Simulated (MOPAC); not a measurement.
# PM7 run of CH7SiSn (SMILES [CH3][SnH][SiH3])

Aim: the adiabatic ionisation energy of CH7SiSn at PM7, from 2 runs. 

Program for the calculation: MOPAC 23.2.5.

10 further runs of the same task are left out: 10 set aside as unsound or not needed.

### Step 1. The structure to begin with

The species is CH7SiSn (10 atoms), meant as a doublet with charge 0. As SMILES, `[CH3][SnH][SiH3]`. All atoms were displaced at random from a relaxed shape. The run starts from this shape.

Bond lengths: C1–Sn2 2.169 Å, Sn2–Si3 2.584 Å, C1–H4 1.091 Å, C1–H5 1.095 Å, C1–H6 1.068 Å, Sn2–H7 1.738 Å, Si3–H8 1.502 Å, Si3–H9 1.483 Å, Si3–H10 1.512 Å. Some angles: C1–Sn2–Si3 112.2°, C1–Sn2–H7 107.0°, Si3–Sn2–H7 111.9°, Sn2–C1–H4 109.3°, Sn2–C1–H5 108.7°, Sn2–C1–H6 110.1°, Sn2–Si3–H8 109.4°, Sn2–Si3–H9 109.0°, Sn2–Si3–H10 112.9°, H4–C1–H5 109.4°.

### Step 2. A structure relaxation at PM7

Input file job.mop:

```
PM7 DISP BONDS DOUBLET PRECISE GNORM=0.02 UHF CYCLES=300 EF AUX(PRECISION=6) T=10M THREADS=1
CH7SiSn, PM7

C     -1.405799 +1     1.229540 +1    -0.647057 +1
Sn    -0.548136 +1    -0.762670 +1    -0.623291 +1
Si     1.355611 +1    -0.985881 +1     1.109217 +1
H     -1.787894 +1     1.469437 +1     0.346687 +1
H     -0.623682 +1     1.945683 +1    -0.918990 +1
H     -2.186109 +1     1.285332 +1    -1.374219 +1
H      0.003274 +1    -1.096318 +1    -2.236845 +1
H      1.908556 +1    -2.381885 +1     1.064285 +1
H      0.803637 +1    -0.748962 +1     2.465497 +1
H      2.489758 +1    -0.017054 +1     0.863999 +1
```

On the command line:

```sh
mopac job.mop
```

job.out:

```text
MOPAC v23.2.5
PM7 CALCULATION RESULTS
[...]
 *  GNORM      - EXIT WHEN GRADIENT NORM DROPS BELOW 0.020
[...]
           Empirical Formula: C H7 Sn Si  =    10 atoms
      MOLECULAR POINT GROUP   :   C1
[...]
 CYCLE:     1 TIME:   0.008 TIME LEFT: 10.00M  GRAD.:    75.735 HEAT:  32.37634
[...]
 CYCLE:    70 TIME:   0.004 TIME LEFT: 10.00M  GRAD.:     0.018 HEAT:  18.53986
[...]
     SCF FIELD WAS ACHIEVED
[...]
                              SUM =         18.53986 KCAL/MOL = FINAL HEAT OF FORMATION
          TOTAL ENERGY            =       -407.41260 EV
          ELECTRONIC ENERGY       =      -1197.17853 EV
          CORE-CORE REPULSION     =        789.76593 EV
          COSMO AREA              =        136.02 SQUARE ANGSTROMS
          COSMO VOLUME            =        132.02 CUBIC ANGSTROMS
          GRADIENT NORM           =          0.01770          =       0.00560 PER ATOM
          IONIZATION POTENTIAL    =          9.475617 EV
          ALPHA SOMO LUMO (EV)    =         -9.476  2.393
          BETA  SOMO LUMO (EV)    =        -10.305  1.005
          NO. OF ALPHA ELECTRONS  =         10
          NO. OF BETA  ELECTRONS  =          9
          MOLECULAR WEIGHT        =        165.8418         POINT GROUP:  C1
[...]
                             CARTESIAN COORDINATES
   1    C       -1.296714417     1.175089217    -0.570789890
   2   Sn       -0.487490941    -0.797270339    -0.566734873
   3   Si        1.175302689    -0.918644935     0.965487959
   4    H       -1.718370246     1.454780698     0.392411273
   5    H       -0.555440001     1.929701825    -0.825672268
   6    H       -2.096651181     1.254014355    -1.303784854
   7    H        0.209959494    -1.118127770    -2.092350799
   8    H        1.764465883    -2.254624241     0.956486222
   9    H        0.695985559    -0.646361186     2.316696820
  10    H        2.224724195     0.045367354     0.648328398
           Empirical Formula: C H7 Sn Si  =    10 atoms
[...]
              NET ATOMIC CHARGES AND DIPOLE CONTRIBUTIONS
  ATOM NO.   TYPE          CHARGE      No. of ELECS.   s-Pop       p-Pop       d-Pop
    1          C          -0.883667        4.8837     1.06231     3.82136
    2         Sn           0.932463        3.0675     0.92036     2.14718
    3         Si          -0.314720        4.3147     0.89767     3.31523     0.10182
    4          H           0.158576        0.8414     0.84142
    5          H           0.158442        0.8416     0.84156
    6          H           0.154539        0.8455     0.84546
    7          H          -0.151927        1.1519     1.15193
    8          H          -0.018052        1.0181     1.01805
    9          H          -0.017040        1.0170     1.01704
   10          H          -0.018615        1.0186     1.01861
 DIPOLE           X         Y         Z       TOTAL
 POINT-CHG.    -2.306    -2.602    -1.676     3.860
 HYBRID         0.830     2.036     0.492     2.253
 SUM           -1.476    -0.566    -1.184     1.975
[...]
                    (S**2)  =    0.759465
[...]
 * JOB ENDED NORMALLY *
[...]
```

Run time: 0.18 s. Hardware: 1 thread of Intel Xeon 6975P-C (Granite Rapids), shared host.

Step by step:

| step | energy from the first frame kept (eV) | largest force (eV/Å) |
| --- | --- | --- |
| 0 | 0.0000 | 1.8974 |
| 3 | -0.4274 | 0.8367 |
| 6 | -0.5253 | 0.4289 |
| 9 | -0.5704 | 0.2263 |
| 12 | -0.5830 | 0.1452 |
| 15 | -0.5923 | 0.1195 |
| 18 | -0.5970 | 0.0699 |
| 21 | -0.5990 | 0.0315 |
| 24 | -0.5996 | 0.0225 |
| 27 | -0.5998 | 0.0126 |
| 30 | -0.5999 | 0.0109 |
| 33 | -0.6000 | 0.0052 |
| 36 | -0.6000 | 0.0019 |
| 39 | -0.6000 | 0.0011 |
| 42 | -0.6000 | 0.0009 |
| 45 | -0.6000 | 0.0010 |
| 48 | -0.6000 | 0.0018 |
| 51 | -0.6000 | 0.0053 |
| 54 | -0.6000 | 0.0015 |
| 57 | -0.6000 | 0.0036 |
| 60 | -0.5998 | 0.0457 |
| 63 | -0.6000 | 0.0036 |
| 66 | -0.6000 | 0.0012 |
| 69 | -0.6000 | 0.0004 |

After the run. Bond lengths: C1–Sn2 2.132 Å, Sn2–Si3 2.264 Å, C1–H4 1.088 Å, C1–H5 1.088 Å, C1–H6 1.088 Å, Sn2–H7 1.708 Å, Si3–H8 1.460 Å, Si3–H9 1.459 Å, Si3–H10 1.460 Å. Some angles: C1–Sn2–Si3 109.2°, C1–Sn2–H7 109.1°, Si3–Sn2–H7 107.1°, Sn2–C1–H4 112.5°, Sn2–C1–H5 112.5°, Sn2–C1–H6 110.3°, Sn2–Si3–H8 109.9°, Sn2–Si3–H9 112.0°, Sn2–Si3–H10 110.2°, H4–C1–H5 107.0°.

### Step 3. The singlet cation: a geometry optimisation at PM7

Input file run.mop:

```
PM7 CYCLES=300 GNORM=0.05 CHARGE=1 DISP SINGLET AUX(PRECISION=6) T=10M THREADS=1
PM7 optimise

C -1.296714 1 1.175089 1 -0.570790 1
Sn -0.487491 1 -0.797270 1 -0.566735 1
Si 1.175303 1 -0.918645 1 0.965488 1
H -1.718370 1 1.454781 1 0.392411 1
H -0.555440 1 1.929702 1 -0.825672 1
H -2.096651 1 1.254014 1 -1.303785 1
H 0.209959 1 -1.118128 1 -2.092351 1
H 1.764466 1 -2.254624 1 0.956486 1
H 0.695986 1 -0.646361 1 2.316697 1
H 2.224724 1 0.045367 1 0.648328 1
```

On the command line:

```sh
mopac run.mop
```

run.out:

```text
MOPAC v23.2.5
PM7 CALCULATION RESULTS
[...]
 *  GNORM      - EXIT WHEN GRADIENT NORM DROPS BELOW 0.050
[...]
           Empirical Formula: C H7 Sn Si  =    10 atoms
      MOLECULAR POINT GROUP   :   C1
[...]
 CYCLE:     1 TIME:   0.125 TIME LEFT: 10.00M  GRAD.:    57.537 HEAT:  194.1147
[...]
 CYCLE:    88 TIME:   0.000 TIME LEFT:  9.99M  GRAD.:     0.040 HEAT:  182.6085
[...]
     SCF FIELD WAS ACHIEVED
[...]
                              SUM =        182.60847 KCAL/MOL = FINAL HEAT OF FORMATION
          TOTAL ENERGY            =       -400.29851 EV
          ELECTRONIC ENERGY       =      -1192.31665 EV
          CORE-CORE REPULSION     =        792.01814 EV
          COSMO AREA              =        133.93 SQUARE ANGSTROMS
          COSMO VOLUME            =        129.42 CUBIC ANGSTROMS
          GRADIENT NORM           =          0.04007          =       0.01267 PER ATOM
          IONIZATION POTENTIAL    =         15.342257 EV
          HOMO LUMO ENERGIES (EV) =        -15.342 -4.794
          NO. OF FILLED LEVELS    =          9
          MOLECULAR WEIGHT        =        165.8418         POINT GROUP:  C1
[...]
                             CARTESIAN COORDINATES
   1    C       -1.402329963     1.129884022    -0.563231238
   2   Sn       -0.276685292    -0.630144310    -0.587769179
   3   Si        1.034338958    -1.102350388     1.056482449
   4    H       -1.736131705     1.470802138     0.427117054
   5    H       -0.857278364     1.986724344    -0.989730410
   6    H       -2.322190534     1.053930901    -1.162620820
   7    H       -0.086598940    -1.505668609    -2.060528071
   8    H        1.753772491    -2.370049810     1.149175901
   9    H        0.890226186    -0.546251932     2.398601312
  10    H        1.703982455    -0.112547391     0.051924131
           Empirical Formula: C H7 Sn Si  =    10 atoms
[...]
              NET ATOMIC CHARGES AND DIPOLE CONTRIBUTIONS
  ATOM NO.   TYPE          CHARGE      No. of ELECS.   s-Pop       p-Pop       d-Pop
    1          C          -0.782320        4.7823     1.05295     3.72937
    2         Sn           1.150402        2.8496     0.89949     1.95011
    3         Si          -0.150354        4.1504     0.86966     3.17742     0.10328
    4          H           0.197206        0.8028     0.80279
    5          H           0.199421        0.8006     0.80058
    6          H           0.198467        0.8015     0.80153
    7          H           0.048069        0.9519     0.95193
    8          H           0.056540        0.9435     0.94346
    9          H           0.056837        0.9432     0.94316
   10          H           0.025731        0.9743     0.97427
 DIPOLE           X         Y         Z       TOTAL
 POINT-CHG.    -0.159    -1.115    -1.686     2.027
 HYBRID         0.339     1.164     0.856     1.484
 SUM            0.180     0.049    -0.830     0.851
[...]
 * JOB ENDED NORMALLY *
[...]
```

Run time: 0.9 s. Hardware: 1 thread of Intel Xeon 6975P-C (Granite Rapids), shared host.

The path in brief:

```
step  energy from the first frame kept (eV)  largest force (eV/Å)
   0                                 0.0000                1.6784
   4                                -0.1960                0.8298
   8                                -0.3661                0.4158
  12                                -0.4441                0.4833
  16                                -0.4652                0.1599
  20                                -0.4853                0.2138
  24                                -0.4949                0.0915
  28                                -0.4981                0.0196
  32                                -0.4983                0.0136
  36                                -0.4986                0.0088
  40                                -0.4987                0.0026
  44                                -0.4987                0.0019
  48                                -0.4987                0.0019
  52                                -0.4987                0.0016
  56                                -0.4987                0.0020
  60                                -0.4987                0.0046
  64                                -0.4987                0.0035
  68                                -0.4988                0.0150
  72                                -0.4988                0.0036
  76                                -0.4989                0.0057
  80                                -0.4987                0.0421
  84                                -0.4989                0.0072
  87                                -0.4990                0.0010
```

After the run. Bond lengths: C1–Sn2 2.089 Å, Sn2–Si3 2.155 Å, C1–H4 1.099 Å, C1–H5 1.101 Å, C1–H6 1.101 Å, Sn2–H7 1.724 Å, Si3–H8 1.461 Å, Si3–H9 1.460 Å, Si3–H10 1.561 Å. Some angles: C1–Sn2–Si3 120.2°, C1–Sn2–H7 119.8°, Si3–Sn2–H7 118.3°, Sn2–C1–H4 115.8°, Sn2–C1–H5 112.6°, Sn2–C1–H6 112.7°, Sn2–Si3–H8 122.6°, Sn2–Si3–H9 123.9°, Sn2–Si3–H10 68.4°, H4–C1–H5 104.9°.

### Step 4. What came out

At PM7:

| quantity | value |
| --- | --- |
| run 1, PM7: total energy at the end | -14.97214 Eh |
| run 1, PM7: dipole moment | 1.98 D |
| run 1, PM7: HOMO energy (over α and β) | -9.48 eV |
| run 1, PM7: LUMO energy (over α and β) | 1.00 eV |
| run 1, PM7: dispersion energy | -0.93 kJ/mol |
| run 1, PM7: heat of formation | 18.5 kcal/mol |
| run 1, PM7: ⟨S²⟩ | 0.759 |
| singlet cation: total energy at the end | -14.71070 Eh |
| singlet cation: HOMO energy | -15.34 eV |
| singlet cation: LUMO energy | -4.79 eV |
| singlet cation: HOMO–LUMO gap | 10.55 eV |
| singlet cation: dispersion energy | -0.87 kJ/mol |
| singlet cation: heat of formation | 182.6 kcal/mol |
| adiabatic ionisation energy (to the singlet cation, no zero-point term) | 7.115 eV |

In words: The adiabatic ionisation energy (to the singlet cation, no zero-point term) is 7.11 eV (686 kJ/mol). The optimisation (run 1, PM7) took 69 steps and changed the energy by -0.600 eV. The optimisation (singlet cation) took 87 steps and changed the energy by -0.499 eV.
